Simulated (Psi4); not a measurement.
# WCl6 (SMILES Cl[W](Cl)(Cl)(Cl)(Cl)Cl): HSE06/def2-SVP (core potential), part 2 of 2

Psi4 1.11. Earlier steps stand in the parts before.

### Step 3. The doublet cation: a single-point energy at UHSE06/def2-SVP (core potential)

calc.inp

```
memory 2.2 GB

molecule geom {
  1 2
  Cl
  W 1 2.287332
  Cl 2 2.28733 1 89.99918
  Cl 2 2.287328 1 90.00014 3 -179.99941
  Cl 2 2.287341 4 89.99957 1 179.99921
  Cl 2 2.28733 4 90.00055 5 89.99957
  Cl 2 2.28733 4 89.99959 5 -89.9997
  units angstrom
  symmetry c1
  no_reorient
  no_com
}

set globals {
  basis                def2-SVP
  reference            uks
  puream               true
  e_convergence        1e-09
  d_convergence        1e-08
  scf_type             pk
  dft_radial_points    99
  dft_spherical_points 590
  maxiter              100
}

energy_value, wavefunction = energy('hse06', return_wfn=True)
oeprop(wavefunction, 'LOWDIN_CHARGES', 'MULLIKEN_CHARGES', 'WIBERG_LOWDIN_INDICES')
print_variables()
```

On the command line:

```bash
$ psi4 -n 1 calc.inp calc.out
```

calc.out:

```text
Psi4 1.11 release

   => Loading Basis Set <=

    Name: DEF2-SVP
    Role: ORBITAL
    Keyword: BASIS

    !!!  WARNING: ECP capability is in beta. Please check occupations closely.  !!!

         ---------------------------------------------------------
                                   SCF
                              UKS Reference
                        1 Threads,   2098 MiB Core
         ---------------------------------------------------------

  ==> Geometry <==

    Molecular point group: c1
    Full point group: C1

    Geometry (in Angstrom), charge = 1, multiplicity = 2:

       Center              X                  Y                   Z               Mass
    ------------   -----------------  -----------------  -----------------  -----------------
         CL          -0.000000709110    -0.000000354217    -2.287332976500    34.968852682000
         W           -0.000000709110    -0.000000354217    -0.000000976500   183.950930920000
         CL          -0.000000709110    -2.287330353983    -0.000033712081    34.968852682000
         CL          -0.000024262739     2.287327645655     0.000004612496    34.968852682000
         CL           0.000030828860     0.000011223381     2.287340023253    34.968852682000
         CL          -2.287330708139    -0.000045864777     0.000047727602    34.968852682000
         CL           2.287329290458     0.000039567271    -0.000020537966    34.968852682000

  Running in c1 symmetry.

  Rotational constants: A =      0.02304  B =      0.02304  C =      0.02304 [cm^-1]
  Rotational constants: A =    690.58997  B =    690.58883  C =    690.57780 [MHz]
  Nuclear repulsion =  997.990851375990360

  Charge       = 1
  Multiplicity = 2
  Electrons    = 115
  Nalpha       = 58
  Nbeta        = 57

  ==> Algorithm <==

  SCF Algorithm Type is PK.
  DIIS enabled.
  MOM disabled.
  Fractional occupation disabled.
  Guess Type is SAD.
  Energy threshold   = 1.00e-09
  Density threshold  = 1.00e-08
  Integral threshold = 1.00e-12

  ==> Primary Basis <==

  Basis Set: DEF2-SVP
    Blend: DEF2-SVP
    Number of shells: 60
    Number of basis functions: 140
    Number of Cartesian functions: 151
    Spherical Harmonics?: true
    Max angular momentum: 3

  Core potential: DEF2-SVP
    Number of shells: 4
    Number of ECP primitives: 10
    Number of ECP core electrons: 60
    Max angular momentum: 3

  ==> DFT Potential <==

   => LibXC <=

    Version 7.1.2

   => Composite Functional: HSE06 <=

    HSE06 Hyb-GGA Exchange-Correlation Functional

    Deriv               =              1
    GGA                 =           TRUE
    Meta                =          FALSE

    Exchange Hybrid     =           TRUE
    MP2 Hybrid          =          FALSE

   => Exchange Functionals <=

    1.0000   short-range part of the PBE (default w=0 gives PBEh) [omega = 0.1100]
    -0.2500   short-range part of the PBE (default w=0 gives PBEh) [omega = 0.1100]

   => Exact (HF) Exchange <=

    -0.2500            HF,LR [omega = 0.1100]
    0.2500               HF

   => Correlation Functionals <=

    1.0000   Perdew, Burke & Ernzerhof

   => LibXC Density Thresholds  <==

    XC_HYB_GGA_XC_HSE06:  1.00E-15

   => Molecular Quadrature <=

    Radial Scheme          =       TREUTLER
    Pruning Scheme         =           NONE
    Nuclear Scheme         =       TREUTLER

    Blocking Scheme        =         OCTREE
    BS radius alpha        =              1
    Pruning alpha          =              1
    Radial Points          =             99
    Spherical Points       =            590
    Total Points           =         385282
    Total Blocks           =           3061
    Max Points             =            256
    Max Functions          =            122
    Weights Tolerance      =       1.00E-15

  ==> Integral Setup <==

  Using in-core PK algorithm.
   Calculation information:
      Number of atoms:                   7
      Number of AO shells:              60
      Number of primitives:            127
      Number of atomic orbitals:       151
      Number of basis functions:       140

      Integral cutoff                 1.00e-12
      Number of threads:                 1

  Performing in-core PK
  Using 146140155 doubles for integral storage.
  We computed 1159204 shell quartets total.
  Whereas there are 1675365 unique shell quartets.

  Computing range-separated integrals for PK
  We computed 1159204 wK shell quartets total.
  Whereas there are 1675365 wK unique shell quartets.

  ==> DiskJK: Disk-Based J/K Matrices <==

    J tasked:                  Yes
    K tasked:                  Yes
    wK tasked:                 Yes
    Omega:               1.100E-01
    Memory [MiB]:             1416
    Schwarz Cutoff:          1E-12

  Cached 14.3% of DFT collocation blocks in 0.137 [GiB].

  Minimum eigenvalue in the overlap matrix is 5.4709264651E-03.
  Reciprocal condition number of the overlap matrix is 1.3048862483E-03.
    Using symmetric orthogonalization.

  ==> Pre-Iterations <==

  SCF Guess: Superposition of Atomic Densities via on-the-fly atomic UHF (no occupation information).

   -------------------------
    Irrep   Nso     Nmo
   -------------------------
     A        140     140
   -------------------------
    Total     140     140
   -------------------------

  ==> Iterations <==

                        Total Energy        Delta E     RMS |[F,P]|

   @UKS iter SAD: -2826.56708736563814   -2.82657e+03   0.00000e+00
   @UKS iter   1: -2825.84575104198711    7.21336e-01   7.18862e-03 ADIIS/DIIS
   @UKS iter   2: -2816.71789728490467    9.12785e+00   2.68812e-02 ADIIS/DIIS
   @UKS iter   3: -2826.13063201094928   -9.41273e+00   5.50059e-03 ADIIS/DIIS
   @UKS iter   4: -2826.07396044778261    5.66716e-02   4.65296e-03 ADIIS/DIIS
   @UKS iter   5: -2826.43591383007379   -3.61953e-01   6.70328e-04 ADIIS/DIIS
   @UKS iter   6: -2826.44286656803661   -6.95274e-03   1.68172e-04 ADIIS/DIIS
   @UKS iter   7: -2826.44334513185868   -4.78564e-04   6.68594e-05 DIIS
   @UKS iter   8: -2826.44340771864972   -6.25868e-05   4.55635e-05 DIIS
   @UKS iter   9: -2826.44341088840838   -3.16976e-06   4.85581e-05 DIIS
   @UKS iter  10: -2826.44344465317090   -3.37648e-05   1.46183e-05 DIIS
   @UKS iter  11: -2826.44345083668850   -6.18352e-06   3.95915e-06 DIIS
   @UKS iter  12: -2826.44345142788598   -5.91197e-07   4.98581e-06 DIIS
   @UKS iter  13: -2826.44345207957667   -6.51691e-07   1.86213e-06 DIIS
   @UKS iter  14: -2826.44345238025926   -3.00683e-07   2.58916e-06 DIIS
   @UKS iter  15: -2826.44345259594866   -2.15689e-07   1.25449e-06 DIIS
   @UKS iter  16: -2826.44345294163941   -3.45691e-07   1.25774e-06 DIIS
   @UKS iter  17: -2826.44345213803581    8.03604e-07   1.20188e-06 DIIS
   @UKS iter  18: -2826.44345040398912    1.73405e-06   1.25502e-06 DIIS
   @UKS iter  19: -2826.44344974759133    6.56398e-07   1.06034e-06 DIIS
   @UKS iter  20: -2826.44344932153035    4.26061e-07   7.81703e-07 DIIS
   @UKS iter  21: -2826.44344930482657    1.67038e-08   4.67378e-07 DIIS
   @UKS iter  22: -2826.44344930552143   -6.94854e-10   3.33036e-07 DIIS
   @UKS iter  23: -2826.44344931789283   -1.23714e-08   3.12599e-07 DIIS
   @UKS iter  24: -2826.44344931939077   -1.49794e-09   5.61075e-08 DIIS
   @UKS iter  25: -2826.44344931944624   -5.54792e-11   2.62982e-08 DIIS
   @UKS iter  26: -2826.44344931946489   -1.86446e-11   1.73169e-08 DIIS
   @UKS iter  27: -2826.44344931946625   -1.36424e-12   5.73706e-09 DIIS
  Energy and wave function converged.

  ==> Post-Iterations <==

   Electrons on quadrature grid:
      Nalpha   =   58.0000012783 ; deviation = 1.278e-06
      Nbeta    =   57.0000014779 ; deviation = 1.478e-06
      Ntotal   =  115.0000027562 ; deviation = 2.756e-06

   @Spin Contamination Metric:   1.438481929E-02
   @S^2 Expected:                7.500000000E-01
   @S^2 Observed:                7.643848193E-01
   @S   Expected:                5.000000000E-01
   @S   Observed:                5.000000000E-01

    Orbital Energies [Eh]
    ---------------------

    Alpha Occupied:

       1A   -101.920640     2A   -101.920632     3A   -101.920558
       4A   -101.920557     5A   -101.887938     6A   -101.887860
       7A     -9.764392     8A     -9.764389     9A     -9.764363
[... 15 lines of this table left out ...]
      55A     -0.525193    56A     -0.525192    57A     -0.508883
      58A     -0.508883

    Alpha Virtual:

      59A     -0.399576    60A     -0.389135    61A     -0.389135
      62A     -0.258867    63A     -0.247738    64A     -0.124772
      65A     -0.084029    66A     -0.084028    67A     -0.077687
[... 23 lines of this table left out ...]
     137A      1.566891   138A      1.608209   139A     68.093044
     140A    575.997724

    Beta Occupied:

       1A   -101.918402     2A   -101.918393     3A   -101.918320
       4A   -101.918319     5A   -101.888001     6A   -101.887923
       7A     -9.762221     8A     -9.762217     9A     -9.762191
[... 15 lines of this table left out ...]
      55A     -0.523340    56A     -0.505975    57A     -0.505975

    Beta Virtual:

      58A     -0.484808    59A     -0.393917    60A     -0.390506
      61A     -0.390505    62A     -0.256570    63A     -0.248311
      64A     -0.123380    65A     -0.080744    66A     -0.080742
[... 24 lines of this table left out ...]
     139A     68.092785   140A    576.001908

    Final Occupation by Irrep:
              A
    DOCC [    57 ]
    SOCC [     1 ]
    NA   [    58 ]
    NB   [    57 ]

  @UKS Final Energy: -2826.44344931946625

   => Energetics <=

    Nuclear Repulsion Energy =            997.9908513759903599
    One-Electron Energy =               -5891.9699420810475203
    Two-Electron Energy =                2202.2489725390882995
    DFT Exchange-Correlation Energy =    -134.7133311534973643
    Empirical Dispersion Energy =           0.0000000000000000
    VV10 Nonlocal Energy =                  0.0000000000000000
    Total Energy =                      -2826.4434493194662537

  UHF NO Occupations:
  HONO-2 :   56  A 1.9996951
  HONO-1 :   57  A 1.9943352
  HONO-0 :   58  A 1.0000000
  LUNO+0 :   59  A 0.0056648
  LUNO+1 :   60  A 0.0003049
  LUNO+2 :   61  A 0.0003048
  LUNO+3 :   62  A 0.0002474

Computation Completed

Properties will be evaluated at   0.000000,   0.000000,   0.000000 [a0]

Properties computed using the SCF density matrix

 Multipole Moments:

 ------------------------------------------------------------------------------------
     Multipole            Electronic (a.u.)      Nuclear  (a.u.)        Total (a.u.)
 ------------------------------------------------------------------------------------

 L = 1.  Multiply by 2.5417464519 to convert [e a0] to [Debye]
 Dipole X            :         -0.0001018            0.0001011           -0.0000008
 Dipole Y            :         -0.0000330            0.0000505            0.0000175
 Dipole Z            :         -0.0001564            0.0001392           -0.0000172
 Magnitude           :                                                    0.0000246

 ------------------------------------------------------------------------------------

	total time  =        180 seconds =       3.00 minutes

Properties will be evaluated at   0.000000,   0.000000,   0.000000 [a0]
OEProp: No title given, name of density matrix used for the following properties is 'SCF alpha density'
  Mulliken Charges: (a.u.)
   Center  Symbol    Alpha    Beta     Spin     Total
       1    CL     8.62019  8.32025  0.29995  0.05956
       2     W     6.50807  6.69474 -0.18667  0.79719
       3    CL     8.62019  8.32025  0.29994  0.05956
       4    CL     8.62019  8.32024  0.29995  0.05956
       5    CL     8.62020  8.32025  0.29995  0.05956
       6    CL     8.50558  8.51214 -0.00656 -0.01772
       7    CL     8.50558  8.51214 -0.00656 -0.01772

   Total alpha = 58.00000, Total beta = 57.00000, Total charge =  1.00000

  Lowdin Charges: (a.u.)
   Center  Symbol    Alpha    Beta     Spin     Total
       1    CL     8.45401  8.16369  0.29032  0.38230
       2     W     7.48514  7.63153 -0.14640 -1.11667
       3    CL     8.45401  8.16370  0.29031  0.38230
       4    CL     8.45401  8.16369  0.29032  0.38230
       5    CL     8.45402  8.16369  0.29033  0.38229
       6    CL     8.34941  8.35685 -0.00744  0.29375
       7    CL     8.34941  8.35685 -0.00744  0.29375

  Total alpha = 58.00000, Total beta = 57.00000, Total charge =  1.00000

  Wiberg Bond Indices using Orthogonal Lowdin Orbitals:

  Total Bond Index:
  Irrep: 1 Size: 7 x 7

                 1                   2                   3                   4                   5

    1     0.00000000000000     1.53043892316684     0.07225336683393     0.07225412686401     0.36579721693453
    2     1.53043892316684     0.00000000000000     1.53044857330736     1.53044489941190     1.53042837784934
    3     0.07225336683393     1.53044857330736     0.00000000000000     0.36579567404900     0.07224954785522
    4     0.07225412686401     1.53044489941190     0.36579567404900     0.00000000000000     0.07225410530019
    5     0.36579721693453     1.53042837784934     0.07224954785522     0.07225410530019     0.00000000000000
    6     0.07025626051436     1.69119705744806     0.07025654398393     0.07025544218366     0.07025427074477
    7     0.07025558329778     1.69119652381189     0.07025568153149     0.07025666938508     0.07025491151124

                 6                   7

    1     0.07025626051436     0.07025558329778
    2     1.69119705744806     1.69119652381189
    3     0.07025654398393     0.07025568153149
    4     0.07025544218366     0.07025666938508
    5     0.07025427074477     0.07025491151124
    6     0.00000000000000     0.20037525199897
    7     0.20037525199897     0.00000000000000

  Alpha Contribution:
  Irrep: 1 Size: 7 x 7

                 1                   2                   3                   4                   5

    1     0.00000000000000     0.75345091690860     0.02861259411864     0.02861140708164     0.06760470248999
    2     0.75345091690860     0.00000000000000     0.75345645994451     0.75345444101476     0.75344424397328
    3     0.02861259411864     0.75345645994451     0.00000000000000     0.06760561638967     0.02861105013432
    4     0.02861140708164     0.75345444101476     0.06760561638967     0.00000000000000     0.02861199311586
    5     0.06760470248999     0.75344424397328     0.02861105013432     0.02861199311586     0.00000000000000
    6     0.03430524232474     0.85218897276456     0.03430604154374     0.03430515763488     0.03430510286345
    7     0.03430569992529     0.85218873872951     0.03430529964714     0.03430606248766     0.03430466697326

                 6                   7

    1     0.03430524232474     0.03430569992529
    2     0.85218897276456     0.85218873872951
    3     0.03430604154374     0.03430529964714
    4     0.03430515763488     0.03430606248766
    5     0.03430510286345     0.03430466697326
    6     0.00000000000000     0.10141293977166
    7     0.10141293977166     0.00000000000000

  Beta Contribution:
  Irrep: 1 Size: 7 x 7

                 1                   2                   3                   4                   5

    1     0.00000000000000     0.77698800625824     0.04364077271530     0.04364271978237     0.29819251444454
    2     0.77698800625824     0.00000000000000     0.77699211336285     0.77699045839714     0.77698413387606
    3     0.04364077271530     0.77699211336285     0.00000000000000     0.29819005765933     0.04363849772090
    4     0.04364271978237     0.77699045839714     0.29819005765933     0.00000000000000     0.04364211218433
    5     0.29819251444454     0.77698413387606     0.04363849772090     0.04364211218433     0.00000000000000
    6     0.03595101818962     0.83900808468350     0.03595050244018     0.03595028454878     0.03594916788132
    7     0.03594988337249     0.83900778508239     0.03595038188434     0.03595060689742     0.03595024453798

                 6                   7

    1     0.03595101818962     0.03594988337249
    2     0.83900808468350     0.83900778508239
    3     0.03595050244018     0.03595038188434
    4     0.03595028454878     0.03595060689742
    5     0.03594916788132     0.03595024453798
    6     0.00000000000000     0.09896231222732
    7     0.09896231222732     0.00000000000000

  Atomic Valences:

 #  #
 Irrep: 1
      1:    2.181255477611463
      2:    9.504154354995393
      3:    2.181259387560923
      4:    2.181260917193838
      5:    2.181238430195291
      6:    2.172594826873750
      7:    2.172594621536459

  Variable Map:
  ----------------------------------------------------------------------------
  "CURRENT ENERGY"              =>   -2826.443449319466
  "CURRENT REFERENCE ENERGY"    =>   -2826.443449319466
  "DD SOLVATION ENERGY"         =>       0.000000000000
  "DFT FUNCTIONAL TOTAL ENERGY" =>   -2826.443449319466
  "DFT TOTAL ENERGY"            =>   -2826.443449319466
  "DFT VV10 ENERGY"             =>       0.000000000000
  "DFT XC ENERGY"               =>    -134.713331153497
  "GRID ELECTRONS ALPHA"        =>      58.000001278285
  "GRID ELECTRONS BETA"         =>      57.000001477920
  "GRID ELECTRONS TOTAL"        =>     115.000002756205
  "NUCLEAR REPULSION ENERGY"    =>     997.990851375990
  "ONE-ELECTRON ENERGY"         =>   -5891.969942081048
  "PCM POLARIZATION ENERGY"     =>       0.000000000000
  "PE ENERGY"                   =>       0.000000000000
  "SCF ITERATION ENERGY"        =>   -2826.443449319466
  "SCF ITERATIONS"              =>      27.000000000000
  "SCF TOTAL ENERGY"            =>   -2826.443449319466
  "TWO-ELECTRON ENERGY"         =>    2202.248972539088
  "XC GRID RADIAL POINTS"       =>      99.000000000000
  "XC GRID SPHERICAL POINTS"    =>     590.000000000000
  "XC GRID TOTAL POINTS"        =>  385282.000000000000

  Array Variable Map:
  ----------------------------------------------------------------------------
  "CURRENT DIPOLE"              =>      -0.000000774520 ... -0.000017209001 1 by 3
  "SCF DIPOLE"                  =>      -0.000000774520 ... -0.000017209001 1 by 3
  "SCF TOTAL ENERGIES"          =>   -2826.567087365638 ... -2826.443449319466 1 by 28

    Psi4 run time: 0:02:59.37
```

It took 3 min on 1 thread of Intel Xeon Platinum 8259CL at 2.50GHz (Skylake/Cascade Lake), shared host; peak memory 1.5 GiB.

### Step 4. Results

The summary covers parts 1 to 2.

Level: HSE06/def2-SVP (core potential).

| quantity | value |
| --- | --- |
| singlet WCl6: total energy | -2826.84835 Eh |
| singlet WCl6: dipole moment | 0.00 D |
| singlet WCl6: HOMO energy | -8.84 eV |
| singlet WCl6: LUMO energy | -5.64 eV |
| singlet WCl6: HOMO–LUMO gap | 3.20 eV |
| singlet WCl6: largest force on an atom | 0.347 eV/Å |
| doublet cation: total energy | -2826.44345 Eh |
| doublet cation: HOMO energy (highest over α and β) | -13.77 eV |
| doublet cation: LUMO energy (lowest over α and β) | -13.19 eV |
| doublet cation: ⟨S²⟩ | 0.764 |
| vertical ionisation energy (to the doublet cation) | 11.018 eV |

What this shows: The vertical ionisation energy comes to 11.02 eV (254 kcal/mol). The largest force (singlet WCl6) is 0.35 eV/Å: the shape isn't a stationary point for this species at this level. −ε(HOMO) before ionisation, 8.84 eV, is 2.18 eV below this ionisation energy. Mulliken charges (doublet cation) run from -0.02 on Cl6 to +0.80 on W2; they depend strongly on the basis.
